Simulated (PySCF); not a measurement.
# Solver options tried on Cd, part 2 of 2

PySCF 2.14.0; each run moves one setting of the base script, with the edits that it forces. The steps go on from the part before.

### 6 Damping 0.8

Variant 4 changes damping: none → 0.8.

File input.py:

```python
from pyscf import gto, scf

mol = gto.M(
    atom='Cd 0 0 0',
    basis='x2c-svpall',
    charge=0,
    spin=0,
    symmetry=True,
    verbose=3,
)
mf = scf.RHF(mol)
mf = mf.sfx2c1e()
mf.damp = 0.8
mf.diis_start_cycle = 8
mf.kernel()
mf.analyze()
print('orbital energies (hartree):', mf.mo_energy[..., max(0, mol.nelec[1]-3):mol.nelec[0]+3].round(4))
```

Launch:

```
OMP_NUM_THREADS=1 python input.py
```

Log:

```text
converged SCF energy = -5590.87362883671
Wave-function symmetry id = 0
occupancy for each irrep:    s+0  p-1  p+0  p+1  d-2  d-1  d+0  d+1  d+2  f-3  f-2  f-1  f+0  f+1  f+2  f+3
                               5    3    3    3    2    2    2    2    2    0    0    0    0    0    0    0
**** MO energy ****
MO #1 (s+0 #1), energy= -986.416870330081 occ= 2
MO #2 (s+0 #2), energy= -149.612160869854 occ= 2
MO #3 (p-1 #1), energy= -134.079545380801 occ= 2
MO #4 (p+0 #1), energy= -134.079545380801 occ= 2
MO #5 (p+1 #1), energy= -134.0795453808 occ= 2
MO #6 (s+0 #3), energy= -29.2865009768401 occ= 2
MO #7 (p-1 #2), energy= -24.04276419882 occ= 2
MO #8 (p+0 #2), energy= -24.0427641988128 occ= 2
MO #9 (p+1 #2), energy= -24.0427641988273 occ= 2
MO #10 (d-2 #1), energy= -15.8290867799375 occ= 2
MO #11 (d-1 #1), energy= -15.8290867799417 occ= 2
MO #12 (d+0 #1), energy= -15.8290867799385 occ= 2
MO #13 (d+1 #1), energy= -15.8290867799416 occ= 2
MO #14 (d+2 #1), energy= -15.8290867799392 occ= 2
MO #15 (s+0 #4), energy= -4.74533780433033 occ= 2
MO #16 (p-1 #3), energy= -3.11667460966511 occ= 2
MO #17 (p+0 #3), energy= -3.11667460966363 occ= 2
MO #18 (p+1 #3), energy= -3.11667460966761 occ= 2
MO #19 (d-2 #2), energy= -0.722614529122891 occ= 2
MO #20 (d-1 #2), energy= -0.722614529123407 occ= 2
MO #21 (d+0 #2), energy= -0.722614529131398 occ= 2
MO #22 (d+1 #2), energy= -0.722614529121216 occ= 2
MO #23 (d+2 #2), energy= -0.722614529133565 occ= 2
MO #24 (s+0 #5), energy= -0.281099666082479 occ= 2
MO #25 (p-1 #4), energy= 0.0474647998967697 occ= 0
MO #26 (p+0 #4), energy= 0.0474647998821116 occ= 0
MO #27 (p+1 #4), energy= 0.0474647998951592 occ= 0
MO #28 (s+0 #6), energy= 0.163832856911322 occ= 0
MO #29 (p-1 #5), energy= 0.268408887493445 occ= 0
MO #30 (p+0 #5), energy= 0.268408887485054 occ= 0
MO #31 (p+1 #5), energy= 0.26840888748257 occ= 0
MO #32 (d-2 #3), energy= 0.311310873477947 occ= 0
MO #33 (d-1 #3), energy= 0.311310873471538 occ= 0
MO #34 (d+0 #3), energy= 0.311310873479819 occ= 0
MO #35 (d+1 #3), energy= 0.31131087346581 occ= 0
MO #36 (d+2 #3), energy= 0.311310873470147 occ= 0
MO #37 (d-2 #4), energy= 1.30180071744821 occ= 0
MO #38 (d-1 #4), energy= 1.30180071744849 occ= 0
MO #39 (d+0 #4), energy= 1.30180071744607 occ= 0
MO #40 (d+1 #4), energy= 1.30180071744165 occ= 0
MO #41 (d+2 #4), energy= 1.30180071744969 occ= 0
MO #42 (p-1 #6), energy= 1.55800150314294 occ= 0
MO #43 (p+0 #6), energy= 1.55800150314051 occ= 0
MO #44 (p+1 #6), energy= 1.5580015031798 occ= 0
MO #45 (f-3 #1), energy= 3.1169645807141 occ= 0
MO #46 (f-2 #1), energy= 3.11696458070275 occ= 0
MO #47 (f-1 #1), energy= 3.11696458071318 occ= 0
MO #48 (f+0 #1), energy= 3.11696458071872 occ= 0
MO #49 (f+1 #1), energy= 3.11696458071099 occ= 0
MO #50 (f+2 #1), energy= 3.11696458071013 occ= 0
MO #51 (f+3 #1), energy= 3.11696458070921 occ= 0
MO #52 (d-2 #5), energy= 5.28651646437694 occ= 0
MO #53 (d-1 #5), energy= 5.28651646438411 occ= 0
MO #54 (d+0 #5), energy= 5.28651646437243 occ= 0
MO #55 (d+1 #5), energy= 5.28651646438956 occ= 0
MO #56 (d+2 #5), energy= 5.28651646438749 occ= 0
 ** Mulliken atomic charges  **
charge of    0Cd =     -0.00000
Dipole moment(X, Y, Z, Debye): -0.00000, -0.00000,  0.00000
orbital energies (hartree): [-0.7226 -0.7226 -0.2811  0.0475  0.0475  0.0475]
```

Run time: 1.2 s. Hardware: 1 thread of Intel Xeon 6975P-C, shared host.

Outcome: E(SCF) = -5590.873629 Eh (no change).

The script also starts DIIS later, which adds to the count of cycles.

### 7 Initial guess 1e

Variant 5 changes initial guess: minao → 1e.

File input.py:

```python
from pyscf import gto, scf

mol = gto.M(
    atom='Cd 0 0 0',
    basis='x2c-svpall',
    charge=0,
    spin=0,
    symmetry=True,
    verbose=3,
)
mf = scf.RHF(mol)
mf = mf.sfx2c1e()
mf.init_guess = '1e'
mf.kernel()
mf.analyze()
print('orbital energies (hartree):', mf.mo_energy[..., max(0, mol.nelec[1]-3):mol.nelec[0]+3].round(4))
```

Launch:

```
OMP_NUM_THREADS=1 python input.py
```

Log:

```text
converged SCF energy = -5590.87362883671
Wave-function symmetry id = 0
occupancy for each irrep:    s+0  p-1  p+0  p+1  d-2  d-1  d+0  d+1  d+2  f-3  f-2  f-1  f+0  f+1  f+2  f+3
                               5    3    3    3    2    2    2    2    2    0    0    0    0    0    0    0
**** MO energy ****
MO #1 (s+0 #1), energy= -986.416870997914 occ= 2
MO #2 (s+0 #2), energy= -149.61216149635 occ= 2
MO #3 (p+1 #1), energy= -134.079546016252 occ= 2
MO #4 (p+0 #1), energy= -134.079546014575 occ= 2
MO #5 (p-1 #1), energy= -134.079546012466 occ= 2
MO #6 (s+0 #3), energy= -29.2865015048573 occ= 2
MO #7 (p+1 #2), energy= -24.0427647348902 occ= 2
MO #8 (p+0 #2), energy= -24.0427647290715 occ= 2
MO #9 (p-1 #2), energy= -24.0427647221409 occ= 2
MO #10 (d-1 #1), energy= -15.8290873232233 occ= 2
MO #11 (d+1 #1), energy= -15.829087319989 occ= 2
MO #12 (d-2 #1), energy= -15.8290873174616 occ= 2
MO #13 (d+2 #1), energy= -15.8290873174633 occ= 2
MO #14 (d+0 #1), energy= -15.8290873131148 occ= 2
MO #15 (s+0 #4), energy= -4.74533815496627 occ= 2
MO #16 (p-1 #3), energy= -3.11667494558792 occ= 2
MO #17 (p+0 #3), energy= -3.11667494609699 occ= 2
MO #18 (p+1 #3), energy= -3.1166749459775 occ= 2
MO #19 (d-1 #2), energy= -0.722614854353688 occ= 2
MO #20 (d-2 #2), energy= -0.722614814320361 occ= 2
MO #21 (d+2 #2), energy= -0.722614814331047 occ= 2
MO #22 (d+1 #2), energy= -0.72261480828446 occ= 2
MO #23 (d+0 #2), energy= -0.722614795902603 occ= 2
MO #24 (s+0 #5), energy= -0.281099721720014 occ= 2
MO #25 (p-1 #4), energy= 0.0474647465123594 occ= 0
MO #26 (p+0 #4), energy= 0.0474647468943012 occ= 0
MO #27 (p+1 #4), energy= 0.0474647470957232 occ= 0
MO #28 (s+0 #6), energy= 0.163832827367597 occ= 0
MO #29 (p-1 #5), energy= 0.268408827866994 occ= 0
MO #30 (p+0 #5), energy= 0.268408827858615 occ= 0
MO #31 (p+1 #5), energy= 0.26840882785926 occ= 0
MO #32 (d-1 #3), energy= 0.311310809427142 occ= 0
MO #33 (d-2 #3), energy= 0.311310814558256 occ= 0
MO #34 (d+2 #3), energy= 0.311310814550461 occ= 0
MO #35 (d+0 #3), energy= 0.311310816338813 occ= 0
MO #36 (d+1 #3), energy= 0.311310816404528 occ= 0
MO #37 (d-1 #4), energy= 1.30180055270696 occ= 0
MO #38 (d-2 #4), energy= 1.30180056682011 occ= 0
MO #39 (d+2 #4), energy= 1.30180056682158 occ= 0
MO #40 (d+1 #4), energy= 1.3018005700181 occ= 0
MO #41 (d+0 #4), energy= 1.30180057324378 occ= 0
MO #42 (p+0 #6), energy= 1.55800130925355 occ= 0
MO #43 (p+1 #6), energy= 1.55800130864446 occ= 0
MO #44 (p-1 #6), energy= 1.55800131052454 occ= 0
MO #45 (f-2 #1), energy= 3.11696427962534 occ= 0
MO #46 (f+2 #1), energy= 3.1169642796327 occ= 0
MO #47 (f-1 #1), energy= 3.11696428153486 occ= 0
MO #48 (f-3 #1), energy= 3.11696428322663 occ= 0
MO #49 (f+3 #1), energy= 3.11696428322173 occ= 0
MO #50 (f+0 #1), energy= 3.11696428442766 occ= 0
MO #51 (f+1 #1), energy= 3.11696428363765 occ= 0
MO #52 (d-1 #5), energy= 5.28651614325368 occ= 0
MO #53 (d-2 #5), energy= 5.28651615427466 occ= 0
MO #54 (d+1 #5), energy= 5.28651615397413 occ= 0
MO #55 (d+2 #5), energy= 5.28651615428516 occ= 0
MO #56 (d+0 #5), energy= 5.28651616074916 occ= 0
 ** Mulliken atomic charges  **
charge of    0Cd =     -0.00000
Dipole moment(X, Y, Z, Debye): -0.00000, -0.00000,  0.00000
orbital energies (hartree): [-0.7226 -0.7226 -0.2811  0.0475  0.0475  0.0475]
```

Wall time 1.2 s (1 thread of Intel Xeon 6975P-C, shared host).

Result: E(SCF) = -5590.873629 Eh (no change).

### 8 Damping 0.5

Variant 6 changes damping: none → 0.5.

File input.py:

```python
from pyscf import gto, scf

mol = gto.M(
    atom='Cd 0 0 0',
    basis='x2c-svpall',
    charge=0,
    spin=0,
    symmetry=True,
    verbose=3,
)
mf = scf.RHF(mol)
mf = mf.sfx2c1e()
mf.damp = 0.5
mf.diis_start_cycle = 8
mf.kernel()
mf.analyze()
print('orbital energies (hartree):', mf.mo_energy[..., max(0, mol.nelec[1]-3):mol.nelec[0]+3].round(4))
```

Launch:

```
OMP_NUM_THREADS=1 python input.py
```

Log:

```text
converged SCF energy = -5590.87362883671
Wave-function symmetry id = 0
occupancy for each irrep:    s+0  p-1  p+0  p+1  d-2  d-1  d+0  d+1  d+2  f-3  f-2  f-1  f+0  f+1  f+2  f+3
                               5    3    3    3    2    2    2    2    2    0    0    0    0    0    0    0
**** MO energy ****
MO #1 (s+0 #1), energy= -986.416870704866 occ= 2
MO #2 (s+0 #2), energy= -149.612161214713 occ= 2
MO #3 (p-1 #1), energy= -134.07954573019 occ= 2
MO #4 (p+0 #1), energy= -134.07954573019 occ= 2
MO #5 (p+1 #1), energy= -134.079545730189 occ= 2
MO #6 (s+0 #3), energy= -29.2865012565539 occ= 2
MO #7 (p-1 #2), energy= -24.0427644789961 occ= 2
MO #8 (p+0 #2), energy= -24.0427644789887 occ= 2
MO #9 (p+1 #2), energy= -24.0427644790032 occ= 2
MO #10 (d-2 #1), energy= -15.8290870662018 occ= 2
MO #11 (d-1 #1), energy= -15.829087066206 occ= 2
MO #12 (d+0 #1), energy= -15.8290870662028 occ= 2
MO #13 (d+1 #1), energy= -15.8290870662059 occ= 2
MO #14 (d+2 #1), energy= -15.8290870662035 occ= 2
MO #15 (s+0 #4), energy= -4.74533797494356 occ= 2
MO #16 (p-1 #3), energy= -3.11667477104815 occ= 2
MO #17 (p+0 #3), energy= -3.11667477104671 occ= 2
MO #18 (p+1 #3), energy= -3.11667477105063 occ= 2
MO #19 (d-2 #2), energy= -0.722614667654607 occ= 2
MO #20 (d-1 #2), energy= -0.722614667655129 occ= 2
MO #21 (d+0 #2), energy= -0.722614667663133 occ= 2
MO #22 (d+1 #2), energy= -0.722614667652927 occ= 2
MO #23 (d+2 #2), energy= -0.722614667665275 occ= 2
MO #24 (s+0 #5), energy= -0.28109969084631 occ= 2
MO #25 (p-1 #4), energy= 0.0474647770453216 occ= 0
MO #26 (p+0 #4), energy= 0.0474647770306722 occ= 0
MO #27 (p+1 #4), energy= 0.0474647770437355 occ= 0
MO #28 (s+0 #6), energy= 0.163832843209032 occ= 0
MO #29 (p-1 #5), energy= 0.268408861699174 occ= 0
MO #30 (p+0 #5), energy= 0.26840886169085 occ= 0
MO #31 (p+1 #5), energy= 0.268408861688309 occ= 0
MO #32 (d-2 #3), energy= 0.311310847445064 occ= 0
MO #33 (d-1 #3), energy= 0.311310847438639 occ= 0
MO #34 (d+0 #3), energy= 0.31131084744692 occ= 0
MO #35 (d+1 #3), energy= 0.311310847432912 occ= 0
MO #36 (d+2 #3), energy= 0.311310847437261 occ= 0
MO #37 (d-2 #4), energy= 1.3018006489477 occ= 0
MO #38 (d-1 #4), energy= 1.30180064894794 occ= 0
MO #39 (d+0 #4), energy= 1.30180064894549 occ= 0
MO #40 (d+1 #4), energy= 1.30180064894108 occ= 0
MO #41 (d+2 #4), energy= 1.30180064894921 occ= 0
MO #42 (p-1 #6), energy= 1.55800141375948 occ= 0
MO #43 (p+0 #6), energy= 1.55800141375704 occ= 0
MO #44 (p+1 #6), energy= 1.55800141379646 occ= 0
MO #45 (f-3 #1), energy= 3.11696443984334 occ= 0
MO #46 (f-2 #1), energy= 3.116964439832 occ= 0
MO #47 (f-1 #1), energy= 3.11696443984243 occ= 0
MO #48 (f+0 #1), energy= 3.11696443984794 occ= 0
MO #49 (f+1 #1), energy= 3.11696443984023 occ= 0
MO #50 (f+2 #1), energy= 3.11696443983936 occ= 0
MO #51 (f+3 #1), energy= 3.11696443983845 occ= 0
MO #52 (d-2 #5), energy= 5.28651631226946 occ= 0
MO #53 (d-1 #5), energy= 5.28651631227668 occ= 0
MO #54 (d+0 #5), energy= 5.28651631226486 occ= 0
MO #55 (d+1 #5), energy= 5.28651631228209 occ= 0
MO #56 (d+2 #5), energy= 5.28651631227993 occ= 0
 ** Mulliken atomic charges  **
charge of    0Cd =     -0.00000
Dipole moment(X, Y, Z, Debye): -0.00000, -0.00000,  0.00000
orbital energies (hartree): [-0.7226 -0.7226 -0.2811  0.0475  0.0475  0.0475]
```

Run time: 1.2 s. Hardware: 1 thread of Intel Xeon 6975P-C, shared host.

This run: E(SCF) = -5590.873629 Eh (no change).

The script also starts DIIS later, which adds to the count of cycles.

### 9 Comparison

This closing draws on all 2 parts.

```
                     run  E(SCF) (hartree)  from base (eV)  gap (eV)
                    base      -5590.873629               0      8.94
  second-order solver on      -5590.873629          0.0000      8.94
           cycle limit 8      -5590.873629          0.0000      8.94
level shift -0.2 hartree      -5590.873629          0.0000      8.94
             damping 0.8      -5590.873629          0.0000      8.94
        initial guess 1e      -5590.873629          0.0000      8.94
             damping 0.5      -5590.873629          0.0000      8.94
```

Wall time on 1 thread of Intel Xeon 6975P-C, shared host, start-up included: base 1.1 s; second-order solver on 1.1 s; cycle limit 8 1.1 s; level shift -0.2 hartree 1.2 s; damping 0.8 1.2 s; initial guess 1e 1.2 s; damping 0.5 1.2 s.

**Reading.** The SCF energy stays the same, to the digits that matter, with second-order solver on or cycle limit 8 or level shift -0.2 hartree or damping 0.8 or initial guess 1e or damping 0.5.
